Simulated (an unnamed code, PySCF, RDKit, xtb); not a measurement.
**Solving CH3AlGaO+, step by step**

Task: start from the formula CH3AlGaO+ (charge +1), draw up candidate structures, narrow them down in stages, and characterise the one that lies lowest at 1000 K.

Plan: many cheap relaxations first (GFN2-xTB), then density-functional screening, relaxation at B3LYP/6-31G*, vibrations and a final energy. The numbers are computed, not measured.

7 further runs of the same task are left out: 7 set aside as unsound or not needed.

### 1 Possible bonding patterns

All bonding patterns within simple valence rules are listed by program: one Lewis structure each, at most two rings and one unusual centre or charged pair. O–O, O–halogen and N–halogen bonds and N–N–N chains are not drawn. That gives 44 candidates.

c001 [CH+]1[O][GaH][AlH]1; c008 [AlH2][C@@H]1[O][Ga+]1; c059 O=[C+][GaH][AlH2]; c104 O=[CH][AlH][GaH+]; c130 [AlH+][Ga]1[CH2][O]1; c136 [AlH2][C+]1[O][GaH]1; c146 [AlH+][C@@H]1[O][GaH]1; c153 [GaH2][C@@H]1[O][Al+]1; c160 [OH+]1[C@@H]2[GaH][Al]12; c190 [GaH2][C+]1[O][AlH]1; c232 [AlH]1[C@@H]2[GaH][O+]12; c268 [OH][Ga]1[CH2][Al+]1; c296 [CH+]1[O][AlH][GaH]1; c330 [CH+]1[AlH][O][GaH]1; c373 [CH2]1[Al]2[OH+][Ga]12; c400 [CH2]1[O+]2[GaH][Al]12; c418 [CH2+][Al]1[O][GaH]1; c430 O[C+]1[AlH][GaH]1; c471 [CH2]1[O][GaH][Al+]1; c483 O=[CH][Ga+][AlH2]; c526 [GaH+][Al]1[CH2][O]1; c554 [CH2]1[O+]2[AlH][Ga]12; c562 [CH2+][Ga]1[O][AlH]1; c567 O=[CH][Al+][GaH2]; c588 [CH3][Ga]1[O][Al+]1; c589 O=[CH][GaH][AlH+]; c602 O[C@@H]1[Al+][GaH]1; c611 [GaH+][C@@H]1[O][AlH]1; c642 [GaH2][Al]1[CH+][O]1; c654 [CH2]1[Al+][O][GaH]1; c682 O[C@@H]1[AlH][Ga+]1; c692 [AlH2][Ga]1[CH+][O]1; c756 [OH+]1[C@@H]2[AlH][Ga]12; c761 [CH3][Al]1[O][Ga+]1; c767 [CH2]1[O][AlH][Ga+]1; c770 O=[C]([AlH2])[GaH+]; c830 O=[C]([AlH+])[GaH2]; c853 [OH][Al]1[CH+][GaH]1; c855 [OH][Al]1[CH2][Ga+]1; c870 [CH2]1[AlH][O][Ga+]1; and 4 more.

Candidates are built by distance geometry, with a force field where one applies, in up to four conformers (letters a to d). 16 starts with atoms placed at random are added, to find patterns that the rules miss.

### 2 First filter: tight binding

All 83 starts are relaxed the same way. One of them, c589a (enumerated, embedded by distance geometry), in full:

start.xyz reads:

```xyz
7
c589a
C     -0.809523    -0.803166    -2.150822
Al    -0.152701    -2.346055     1.083157
Ga     0.151044    -0.122936    -0.277712
O     -1.979085    -0.518724    -2.030453
H     -0.287371    -1.317577    -2.929929
H      1.165463     0.688692    -0.725765
H     -0.384140    -3.662989     1.945641
```

Run with:

```
$ xtb start.xyz --gfn 2 --opt --chrg 1
```

Standard output, cut to the lines that bear on the results:

```text
* xtb version 6.7.1
[...]
          :  # basis functions                  31          :
[...]
          :  # electrons                        18          :
[...]
          :  Hamiltonian                  GFN2-xTB          :
[...]
          :  net charge                          1          :
          :  unpaired electrons                  0          :
[...]
   *** convergence criteria satisfied after 19 iterations ***
[...]
   *** GEOMETRY OPTIMIZATION CONVERGED AFTER 37 ITERATIONS ***
[...]
   *** convergence criteria satisfied after 3 iterations ***
[...]
         ::                     SUMMARY                     ::
         :::::::::::::::::::::::::::::::::::::::::::::::::::::
         :: total energy              -9.493625811242 Eh    ::
         :: gradient norm              0.000602642661 Eh/a0 ::
         :: HOMO-LUMO gap              1.051609681323 eV    ::
         ::.................................................::
         :: SCC energy                -9.548339449399 Eh    ::
         :: -> isotropic ES            0.132761647517 Eh    ::
         :: -> anisotropic ES         -0.008359459576 Eh    ::
         :: -> anisotropic XC         -0.001591587215 Eh    ::
         :: -> dispersion             -0.003121897068 Eh    ::
         :: repulsion energy           0.054713638158 Eh    ::
         :: add. restraining           0.000000000000 Eh    ::
         :: total charge               1.000000000000 e     ::
         :::::::::::::::::::::::::::::::::::::::::::::::::::::
[...]
         9        2.0000           -0.5635624             -15.3353 (HOMO)
        10                         -0.5249165             -14.2837 (LUMO)
[...]
          | TOTAL ENERGY               -9.493625811242 Eh   |
          | GRADIENT NORM               0.000602642661 Eh/α |
          | HOMO-LUMO GAP               1.051609681323 eV   |
           -------------------------------------------------
[...]
```

### 3 The minima found

83 of the 83 relaxations converged; 34 ended on a minimum already found. 49 distinct structures remain, the lowest 22 here:

| label | start | SMILES after | spin | energy (kcal/mol) | note |
| --- | --- | --- | --- | --- | --- |
| c761a | drawn | [CH3][Al][O][Ga] ‡ | singlet | 0.0 | bonds changed |
| c855a | drawn | [CH2][Al][OH].[Ga] ‡ | singlet | 43.9 | loosely bound |
| c611a | drawn and random | [Ga][O]1[CH2][AlH]1 ‡ | singlet | 46.7 | bonds changed |
| c588b | drawn | [CH3][Ga][O][Al] ‡ | singlet | 59.0 | bonds changed |
| c373a | drawn and random | [CH2][Al][OH][Ga] ‡ | singlet | 63.7 | bonds changed |
| c008a | drawn | [AlH2][CH][O][Ga] ‡ | singlet | 74.0 | bonds changed |
| c483a | drawn and random | [CH][O][AlH2].[Ga] ‡ | singlet | 75.8 | loosely bound |
| c483c | drawn | [CH][O][AlH2].[Ga] ‡ | singlet | 75.8 | loosely bound |
| c767b | drawn | [AlH][O][CH2][Ga] ‡ | singlet | 79.4 | bonds changed |
| c526a | drawn | [CH2][O][AlH][Ga] ‡ | singlet | 89.6 | bonds changed |
| c895 | random | [Al][CH2][OH][Ga] ‡ | singlet | 91.2 |  |
| c243 | random | [Ga][Al]1[CH2][OH]1 ‡ | singlet | 92.0 |  |
| c562c | drawn | [CH2][Ga][O][AlH] ‡ | singlet | 92.1 | bonds changed |
| c587 | random | [Ga].[O][C][AlH3] ‡ | singlet | 92.5 | fell apart |
| c260 | random | [C]1[O][AlH3]1.[Ga] ‡ | singlet | 93.2 | fell apart |
| c618 | random | [CH2]1[OH][Al]1.[Ga] ‡ | singlet | 94.1 | loosely bound |
| c682a | drawn | [CH][AlH][OH].[Ga] ‡ | singlet | 99.1 | loosely bound |
| c146a | drawn | [AlH][CH][OH][Ga] ‡ | singlet | 101.8 | bonds changed |
| c853a | drawn | [OH][Al][CH][GaH] ‡ | singlet | 102.4 | bonds changed |
| c961 | random | [OH][Al][CH][GaH] ‡ | singlet | 102.4 |  |
| c418a | drawn | [CH2][Al][O][GaH] ‡ | singlet | 103.3 | bonds changed |
| c843 | random and drawn | [Al][O][CH2][GaH] ‡ | singlet | 104.0 |  |

‡ marks the bonded skeleton alone, with all bonds drawn single: no Lewis structure was assigned that passes a check against the bond lengths.

### 4 Single points on the low minima

A choice of the minima (the low ones first, few conformers of a pattern, up to a cap) and the lowest that fell apart get a single point at r2SCAN-D4/def2-SVP on the tight-binding geometry, and one at HF/STO-3G for comparison. The lowest singlets are also tried as triplets at the same geometry (label ending in t). The first, c761a:

input.yaml reads:

```yaml
crystal:
  periodic: [false, false, false]
  atoms:
    - symbol: C
      position_ang: [0.507761, -0.071538, -1.163187]
    - symbol: Al
      position_ang: [-0.625185, -1.560498, -0.573699]
    - symbol: Ga
      position_ang: [-2.722988, -4.277584, 0.619876]
    - symbol: O
      position_ang: [-1.568048, -2.780022, -0.067280]
    - symbol: H
      position_ang: [0.924314, 0.439374, -0.287710]
    - symbol: H
      position_ang: [1.327165, -0.447159, -1.786434]
    - symbol: H
      position_ang: [-0.092577, 0.638217, -1.743698]
basis:
  gaussian: {orbitals: def2-SVP}
hamiltonian: {xc: r2scan, dispersion: d4}
total_charge: 1
scf: {lower_state_search: off}
output: {orbitals: {seedname: orbitals}}
```

Run with:

```
$ dft run input.yaml --threads 2 --pin off --max-ram 4350MiB --events-out events.jsonl --progress --plain --runs-dir runs
```

Standard output, cut to the lines that bear on the results:

```text
Warning: RAYON_NUM_THREADS=2 ignored (pool sized by the plan → 2); use --threads N
Functional definition: r2SCAN
  name "r2SCAN"
[...]
1023 factors; their error is unknown
[...]
mean field -62089.44258168 eV, -2281.7449291411 hartree, gradient 3.7e-6 eV, S^2 0.000000; 0 other end points of the search recorded, 0 dependent functions left out
reference -62089.44259392 eV, -2281.7449295907 hartree; 30, 30 occupied and 63, 63 virtual orbitals, 1023 factors
Total energy: -62089.47276741 eV, -2281.7460384460 hartree
Checks for a lower state left out: stability, starts, cluster_reference, orbital_swaps, neighbouring_geometries, increment
```

Wall time 1.7 s (2 threads of Intel Xeon Platinum 8259CL at 2.50GHz (Skylake/Cascade Lake), shared host).

Relative energies in kcal/mol, each column from its lowest structure that stays in one piece:

| label | SMILES | spin | GFN2-xTB | HF/STO-3G | r2SCAN-D4/def2-SVP |
| --- | --- | --- | --- | --- | --- |
| c761a | [CH3][Al][O][Ga] ‡ | singlet | 0.0 | 0.3 | 0.0 |
| c588b | [CH3][Ga][O][Al] ‡ | singlet | 59.0 | 0.0 | 30.9 |
| c855a | [CH2][Al][OH].[Ga] ‡ | singlet | 43.9 | 62.9 | 39.1 |
| c611a | [Ga][O]1[CH2][AlH]1 ‡ | singlet | 46.7 | 32.3 | 48.5 |
| c587 | [Ga].[O][C][AlH3] ‡ | singlet | 92.5 | 94.6 | 80.6 |
| c588bt | [CH3][Ga][O][Al] ‡ | triplet | – | – | 82.3 |
| c761at | [CH3][Al][O][Ga] ‡ | triplet | – | – | 92.4 |
| c855at | [CH2][Al][OH].[Ga] ‡ | triplet | – | – | 102.2 |

‡ marks the bonded skeleton alone, with all bonds drawn single: no Lewis structure was assigned that passes a check against the bond lengths.

### 5 Patterns that tight binding lost

Some ordinary bonding patterns rearranged or fell apart under GFN2-xTB. Their starts are relaxed at r2SCAN-D4/def2-SVP instead (label ending in r). The first, c146ar:

input.yaml reads:

```yaml
basis:
  gaussian:
    orbitals: def2-SVP
crystal:
  periodic: [false, false, false]
  atoms:
    - symbol: C
      position_ang: [-0.824249, -0.504295, -0.744137]
    - symbol: Al
      position_ang: [0.525731, -1.322263, -1.944120]
    - symbol: Ga
      position_ang: [-0.738419, -2.326880, -0.016829]
    - symbol: O
      position_ang: [-0.531478, -0.848584, 0.564603]
    - symbol: H
      position_ang: [1.700307, -2.027515, -2.930608]
    - symbol: H
      position_ang: [-0.801529, 0.563480, -0.918790]
    - symbol: H
      position_ang: [-1.620619, -1.533688, 0.885057]
scf:
  lower_state_search: off
output: {orbitals: {seedname: orbitals}}
magnetization:
  spin_polarized: false
  initial_magnetization: 0
total_charge: 1
relax:
  f_tol: 0.01
hamiltonian:
  xc: {name: r2SCAN}
  dispersion: d4
```

Run with:

```
$ dft run input.yaml --threads 2 --pin off --max-ram 4350MiB --events-out events.jsonl --progress --plain --runs-dir runs
```

Standard output, cut to the lines that bear on the results:

```text
Warning: RAYON_NUM_THREADS=2 ignored (pool sized by the plan → 2); use --threads N
[...]
[... 2 set-up lines as earlier in the session ...]
[...]
1023 factors; their error is unknown
[...]
mean field -62079.30731442 eV, -2281.3724649391 hartree, gradient 5.1e-6 eV, S^2 0.000000; 0 other end points of the search recorded, 0 dependent functions left out
[...]
reference -62079.30732603 eV, -2281.3724653658 hartree; 30, 30 occupied and 63, 63 virtual orbitals, 1023 factors
[...]
Atom 3 at    -0.576080    -1.172890     0.623340 Å, force    -0.002819    -0.002638    -0.001267 eV/Å
Atom 4 at     1.954331    -1.519414    -2.914625 Å, force     0.000492    -0.003623    -0.004469 eV/Å
Atom 5 at    -1.387464    -0.203464    -1.095212 Å, force    -0.002136     0.005389    -0.008231 eV/Å
Atom 6 at    -0.769854    -0.376729     1.147543 Å, force    -0.002372    -0.002428     0.005282 eV/Å
Dipole moment:     0.647874     0.658129    -0.425563 e Å
Checks for a lower state left out: stability, starts, cluster_reference, orbital_swaps, neighbouring_geometries, increment
```

It took 46 s on 2 threads of Intel Xeon Platinum 8259CL at 2.50GHz (Skylake/Cascade Lake), shared host.

Energies at r2SCAN-D4/def2-SVP after that relaxation, from the lowest structure of the screen (which was not relaxed at this level):

| label | SMILES | spin | energy (kcal/mol) |
| --- | --- | --- | --- |
| c146ar | [AlH][CH]1[OH][Ga]1 ‡ | singlet | 92.8 |

‡ marks the bonded skeleton alone, with all bonds drawn single: no Lewis structure was assigned that passes a check against the bond lengths.

### 6 Third filter: density-functional geometries

3 candidates are relaxed at B3LYP/6-31G* (chosen among the lowest in one piece). The first, c761a:

input.yaml reads:

```yaml
crystal:
  periodic: [false, false, false]
  atoms:
    - symbol: C
      position_ang: [0.507761, -0.071538, -1.163187]
    - symbol: Al
      position_ang: [-0.625185, -1.560498, -0.573699]
    - symbol: Ga
      position_ang: [-2.722988, -4.277584, 0.619876]
    - symbol: O
      position_ang: [-1.568048, -2.780022, -0.067280]
    - symbol: H
      position_ang: [0.924314, 0.439374, -0.287710]
    - symbol: H
      position_ang: [1.327165, -0.447159, -1.786434]
    - symbol: H
      position_ang: [-0.092577, 0.638217, -1.743698]
basis:
  gaussian:
    orbitals: 6-31G_st_-spherical.json
total_charge: 1
hamiltonian:
  xc: {name: B3LYP}
scf:
  lower_state_search: off
relax:
  f_tol: 0.003
```

The basis set 6-31G* is read from a file made from the Basis Set Exchange's data (not shown).

Run with:

```
$ dft run input.yaml --threads 2 --pin off --max-ram 4350MiB --events-out events.jsonl --progress --plain --runs-dir runs
```

Standard output, cut to the lines that bear on the results:

```text
Warning: RAYON_NUM_THREADS=2 ignored (pool sized by the plan → 2); use --threads N
[...]
Functional definition: B3LYP
  name "B3LYP"
[...]
909 factors; integrals over basis functions are off by at most 4.0e-4 eV
[...]
mean field -62097.36447733 eV, -2282.0360534363 hartree, gradient 4.4e-6 eV, S^2 0.000000; 0 other end points of the search recorded, 0 dependent functions left out
[...]
Atom 3 at    -1.565782    -2.777279    -0.039551 Å, force    -0.001155    -0.000688    -0.000342 eV/Å
Atom 4 at     0.925224     0.438415    -0.295220 Å, force    -0.000554    -0.000754    -0.000307 eV/Å
Atom 5 at     1.308284    -0.472424    -1.782531 Å, force     0.000205     0.000790    -0.000066 eV/Å
Atom 6 at    -0.101241     0.623104    -1.744605 Å, force     0.000277    -0.000049     0.000042 eV/Å
Dipole moment:     0.645532     0.843267    -0.350763 e Å
Checks for a lower state left out: stability, starts, cluster_reference, orbital_swaps, neighbouring_geometries, increment
```

It took 17 s on 2 threads of Intel Xeon Platinum 8259CL at 2.50GHz (Skylake/Cascade Lake), shared host.

Energy change by step (eV): 0.0000, -0.0193, -0.0277, -0.0278, -0.0278, -0.0279, -0.0280.

After the run. Bond lengths: C1–Al2 1.931 Å, Al2–O4 1.643 Å, Ga3–O4 1.955 Å, C1–H5 1.095 Å, C1–H6 1.095 Å, C1–H7 1.095 Å. Angles: C1–Al2–O4 180.0°, Al2–O4–Ga3 179.9°, Al2–C1–H5 109.7°, Al2–C1–H6 109.7°, Al2–C1–H7 109.7°, H5–C1–H6 109.2°, H5–C1–H7 109.2°, H6–C1–H7 109.2°.

### 7 After refinement

| label | spin | r2SCAN-D4/def2-SVP (kcal/mol) | B3LYP/6-31G*, relaxed (kcal/mol) | time | note |
| --- | --- | --- | --- | --- | --- |
| c761a | singlet | 0.0 | 0.0 | 17 s |  |
| c588b | singlet | 30.9 | 19.9 | 14 s |  |
| c855a | singlet | 39.1 | 39.4 | 38 s | rearranged to [OH][Al][CH2][Ga] ‡ |

‡ marks the bonded skeleton alone, with all bonds drawn single: no Lewis structure was assigned that passes a check against the bond lengths.

c761a: Bond lengths: C1–Al2 1.931 Å, Al2–O4 1.643 Å, Ga3–O4 1.955 Å, C1–H5 1.095 Å, C1–H6 1.095 Å, C1–H7 1.095 Å. Angles: C1–Al2–O4 180.0°, Al2–O4–Ga3 179.9°, Al2–C1–H5 109.7°, Al2–C1–H6 109.7°, Al2–C1–H7 109.7°, H5–C1–H6 109.2°, H5–C1–H7 109.2°, H6–C1–H7 109.2°.

c588b: Bond lengths: C1–Ga3 1.943 Å, Al2–O4 1.811 Å, Ga3–O4 1.712 Å, C1–H5 1.093 Å, C1–H6 1.093 Å, C1–H7 1.093 Å. Angles: C1–Ga3–O4 179.9°, Al2–O4–Ga3 179.7°, Ga3–C1–H5 107.8°, Ga3–C1–H6 107.8°, Ga3–C1–H7 107.8°, H5–C1–H6 111.1°, H5–C1–H7 111.1°, H6–C1–H7 111.1°.

c855a: Bond lengths: C1–Al2 1.880 Å, C1–Ga3 2.213 Å, Al2–O4 1.652 Å, O4–H5 0.964 Å, C1–H6 1.102 Å, C1–H7 1.102 Å. Angles: C1–Al2–O4 158.4°, Al2–C1–Ga3 124.2°, Al2–C1–H6 108.1°, Al2–C1–H7 108.1°, Ga3–C1–H6 103.9°, Ga3–C1–H7 103.9°, Al2–O4–H5 144.0°, H6–C1–H7 107.7°.

### 8 Vibrations and thermal terms

The lowest few in one piece go on as finalists. Harmonic vibrations at B3LYP/6-31G* test each finalist and give the zero-point energy and the thermal terms. The first, c761a:

input.yaml reads:

```yaml
basis:
  gaussian: {orbitals: 6-31G_st_-spherical.json}
crystal:
  periodic: [false, false, false]
  atoms:
    - {symbol: C, position_ang: [0.497302, -0.082265, -1.158458]}
    - {symbol: Al, position_ang: [-0.617729, -1.538455, -0.554475]}
    - {symbol: Ga, position_ang: [-2.695615, -4.250306, 0.572708]}
    - {symbol: O, position_ang: [-1.565782, -2.777279, -0.039551]}
    - {symbol: H, position_ang: [0.925224, 0.438415, -0.295220]}
    - {symbol: H, position_ang: [1.308284, -0.472424, -1.782531]}
    - {symbol: H, position_ang: [-0.101241, 0.623104, -1.744605]}
total_charge: 1
hamiltonian: {xc: {name: B3LYP}}
scf: {lower_state_search: off}
phonons: {}
```

The basis set 6-31G* is read from a file made from the Basis Set Exchange's data (not shown).

Run with:

```
$ dft run input.yaml --threads 2 --pin off --max-ram 4350MiB --events-out events.jsonl --progress --plain --runs-dir runs
```

Standard output, cut to the lines that bear on the results:

```text
Warning: RAYON_NUM_THREADS=2 ignored (pool sized by the plan → 2); use --threads N
[... 2 set-up lines as earlier in the session ...]
[...]
911 factors; integrals over basis functions are off by at most 4.0e-4 eV
[...]
mean field -62097.39244173 eV, -2282.0370811093 hartree, gradient 7.8e-6 eV, S^2 0.000000; 0 other end points of the search recorded, 0 dependent functions left out
[...]
Atom 5 at     1.308284    -0.472424    -1.782531 Å, force     0.000173     0.000805    -0.000042 eV/Å
Atom 6 at    -0.101241     0.623104    -1.744605 Å, force     0.000271    -0.000042     0.000037 eV/Å
Dipole moment:     0.645532     0.843267    -0.350763 e Å
Vibrations: 51.69 51.72 171.56 171.59 276.39 609.91 754.72 754.76 1057.15 1269.11 1460.58 1460.59 3060.96 3153.38 3153.45 cm⁻¹, zero-point energy 1.082231 eV
Checks for a lower state left out: stability, starts, cluster_reference, orbital_swaps, neighbouring_geometries, increment
```

It took 84 s on 2 threads of Intel Xeon Platinum 8259CL at 2.50GHz (Skylake/Cascade Lake), shared host.

### 9 Thermal terms of the finalists

At 1000 K and 1 atm, ideal gas, rigid rotor and harmonic oscillator:

| label | SMILES | spin | point group | lowest mode (cm⁻¹) | zero-point (kcal/mol) | G − E (kcal/mol) |
| --- | --- | --- | --- | --- | --- | --- |
| c761a | [CH3][Al][O][Ga] ‡ | singlet | C3v | 52 | 25.0 | -63.1 |
| c588b | [CH3][Ga][O][Al] ‡ | singlet | C3v | 48 | 25.0 | -62.5 |
| c855a | [OH][Al][CH2][Ga] ‡ | singlet | Cs | 67 | 23.6 | -68.0 |

‡ marks the bonded skeleton alone, with all bonds drawn single: no Lewis structure was assigned that passes a check against the bond lengths.

### 10 Energies at the top level

Single points at CCSD(T)/def2-TZVP on the refined geometries decide the order.

c761a, CCSD(T)/def2-TZVP:

Edit input.yaml of step 8 so:

```diff
@@ -1,3 +1 @@
-basis:
-  gaussian: {orbitals: 6-31G_st_-spherical.json}
 crystal:
@@ -12,5 +10,8 @@
     - {symbol: H, position_ang: [-0.101241, 0.623104, -1.744605]}
+basis:
+  gaussian:
+    orbitals: def2-TZVP
 total_charge: 1
-hamiltonian: {xc: {name: B3LYP}}
-scf: {lower_state_search: off}
-phonons: {}
+correlation:
+  method: ccsd_t
+  frozen_orbitals: {Ga: 9, Al: 5, C: 1, H: 0, O: 1}
```

Run with:

```
$ dft run input.yaml --threads 2 --pin off --max-ram 4350MiB --events-out events.jsonl --progress --plain --runs-dir runs
```

Standard output, cut to the lines that bear on the results:

```text
Warning: RAYON_NUM_THREADS=2 ignored (pool sized by the plan → 2); use --threads N
Functional definition: HF
  name "HF"
[...]
1097 factors; integrals over basis functions are off by at most 8.6e-4 eV
[...]
mean field -62030.26816230 eV, -2279.5703093386 hartree, gradient 9.4e-6 eV, S^2 0.000000; 0 other end points of the search recorded, 0 dependent functions left out
16 core orbitals not correlated: weight in the atoms' cores, before any rotation towards them, 1.000 or more for the frozen orbitals, at most 0.000 for the correlated occupied ones
reference -62030.26816230 eV, -2279.5703093386 hartree; 14, 14 occupied and 135, 135 virtual orbitals, 1097 factors
second order -17.81722706 eV of doubles, -0.00000000 eV of singles
cycle   1  -17.48310729 eV  change    3.3e-1 eV  update   1.3e-1
[...]
cycle  10  -18.19826148 eV  change    2.4e-6 eV  update   7.9e-6
perturbative correction -0.76125332 eV, -0.0279755433 hartree
Total energy: -62049.22767709 eV, -2280.2670586560 hartree
```

It took 28 s on 2 threads of Intel Xeon Platinum 8259CL at 2.50GHz (Skylake/Cascade Lake), shared host; peak memory 1.3 GiB.

### 11 c588b at CCSD(T)/def2-TZVP

input.yaml reads:

```yaml
crystal:
  periodic: [false, false, false]
  atoms:
    - symbol: C
      position_ang: [0.767538, -0.446037, -0.176339]
    - symbol: Al
      position_ang: [-1.936496, -4.719614, -2.249213]
    - symbol: Ga
      position_ang: [-0.198536, -1.963153, -0.912244]
    - symbol: O
      position_ang: [-1.047697, -3.300197, -1.560832]
    - symbol: H
      position_ang: [0.416922, 0.453857, -0.688192]
    - symbol: H
      position_ang: [1.833297, -0.610116, -0.355229]
    - symbol: H
      position_ang: [0.551182, -0.399102, 0.894039]
basis:
  gaussian: {orbitals: def2-TZVP}
correlation: {method: ccsd_t, frozen_orbitals: {Ga: 9, Al: 5, C: 1, H: 0, O: 1}}
total_charge: 1
```

Run with:

```
$ dft run input.yaml --threads 2 --pin off --max-ram 4350MiB --events-out events.jsonl --progress --plain --runs-dir runs
```

Standard output, cut to the lines that bear on the results:

```text
Warning: RAYON_NUM_THREADS=2 ignored (pool sized by the plan → 2); use --threads N
[... 2 set-up lines as earlier in the session ...]
[...]
1097 factors; integrals over basis functions are off by at most 1.4e-3 eV
[...]
mean field -62029.53971888 eV, -2279.5435395367 hartree, gradient 5.8e-6 eV, S^2 0.000000; 0 other end points of the search recorded, 0 dependent functions left out
16 core orbitals not correlated: weight in the atoms' cores, before any rotation towards them, 1.000 or more for the frozen orbitals, at most 0.000 for the correlated occupied ones
reference -62029.53971888 eV, -2279.5435395367 hartree; 14, 14 occupied and 135, 135 virtual orbitals, 1097 factors
second order -17.91491122 eV of doubles, -0.00000000 eV of singles
cycle   1  -17.52793178 eV  change    3.9e-1 eV  update   1.4e-1
[...]
cycle  10  -18.30492026 eV  change   -2.3e-6 eV  update   1.6e-5
perturbative correction -0.77235705 eV, -0.0283835979 hartree
Total energy: -62048.61699618 eV, -2280.2446165466 hartree
```

Run time: 28 s. Hardware: 2 threads of Intel Xeon Platinum 8259CL at 2.50GHz (Skylake/Cascade Lake), shared host; peak memory 1.3 GiB.

(Part 1 of 2 ends here.)
